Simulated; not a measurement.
This script for an atomisation energy of C2H7NSi, SMILES C=C[SiH2]N with the Python package of the program (0.2.0) holds a mistake.

`tae.py`
```python
"""Atomisation energy of C2H7NSi at the given geometry."""

from collections import Counter

import dft as az

SETTINGS = {
    "basis": "cc-pVDZ",
    "functional": "b3lyp",
}


def single_point(molecule, charge=0, unpaired=0):
    calc = molecule.calculation().basis(gaussian=SETTINGS["basis"]).functional(SETTINGS["functional"])
    if charge:
        calc = calc.charge(charge)
    if unpaired:
        calc = calc.spin("collinear", total=unpaired)
    return calc.run(cores=2, threads=1).report["free_energy_ev"]

GEOMETRY = """
C    -0.87010    1.27080   -0.73460
C     0.21020    0.99730   -0.10400
Si    0.48740   -0.47960    0.90980
N     0.30460   -1.82820   -0.05620
H    -0.98320    2.22370   -1.34620
H    -1.80610    0.70510   -0.71340
H     1.09390    1.66980   -0.16250
H    -0.37980   -0.52740    2.05450
H     1.93550   -0.51500    1.39350
H     0.81320   -1.76990   -0.86040
H    -0.74020   -1.80360   -0.36000
"""


def main() -> None:
    molecule = az.Crystal.molecule()
    for line in GEOMETRY.strip().splitlines():
        symbol, *xyz = line.split()
        molecule = molecule.atom(symbol, [float(v) for v in xyz])

    # unpaired electrons of the ground-state atoms
    unpaired = {"C": 2, "Si": 2, "N": 3, "H": 1}
    counts = Counter(site.symbol for site in molecule.cartesian_sites)
    atom_energy = {s: single_point(az.Crystal.molecule().atom(s, (0, 0, 0)), 0, unpaired[s]) for s in counts}
    whole = single_point(molecule, 0, 0)
    for s, e in atom_energy.items():
        print(f"{s:2s} x{counts[s]}  {e:14.5f} eV")
    print(f"C2H7NSi: {whole:.5f} eV")
    split = sum(counts[s] * e for s, e in atom_energy.items()) - whole
    print(f"atomisation energy (no zero-point term): {split:.3f} eV, {split / sum(counts.values()):.3f} eV an atom")


if __name__ == "__main__":
    main()
```

`python tae.py` gives:
```text
Traceback (most recent call last):
  File "tae.py", line 55, in <module>
    main()
    ~~~~^^
  File "tae.py", line 45, in main
    atom_energy = {s: single_point(az.Crystal.molecule().atom(s, (0, 0, 0)), 0, unpaired[s]) for s in counts}
                      ~~~~~~~~~~~~^^^^^^^^^^^^^^^^^^^^^^^^^^^^^^^^^^^^^^^^^^^^^^^^^^^^^^^^^^
  File "tae.py", line 19, in single_point
    return calc.run(cores=2, threads=1).report["free_energy_ev"]
           ~~~~~~~~^^^^^^^^^^^^^^^^^^^^
TypeError: Calculation.run() got an unexpected keyword argument 'cores'
```

Why does it end like this?

The fault: run() has no such keyword. The correction:

```diff
--- before
+++ after
@@ -18,3 +18,3 @@
         calc = calc.spin("collinear", total=unpaired)
-    return calc.run(cores=2, threads=1).report["free_energy_ev"]
+    return calc.run(threads=1).report["free_energy_ev"]
```

The mended script runs so:

```console
$ python tae.py
C  x2     -1030.00471 eV
Si x1     -7874.66638 eV
N  x1     -1485.44608 eV
H  x7       -13.63992 eV
C2H7NSi: -11555.41743 eV
atomisation energy (no zero-point term): 39.816 eV, 3.620 eV an atom
```

Notes:
- Total energies depend on the basis set; only differences at equal settings carry meaning.
- The geometry is a force-field or estimated start, not a minimum of this method, and the basis set is short of its limit. All parts are taken at fixed geometry, without zero-point energy.
- b3lyp holds the VWN-RPA fit, as in Gaussian; the form of ORCA and Turbomole is b3lyp5.
- For Al to Cl the sets with a tight d function, cc-pV(X+d)Z, are usual.
- It ran for 3.5 s on 1 thread of Arm Neoverse V2, on a shared host, peak memory 0.24 GiB.
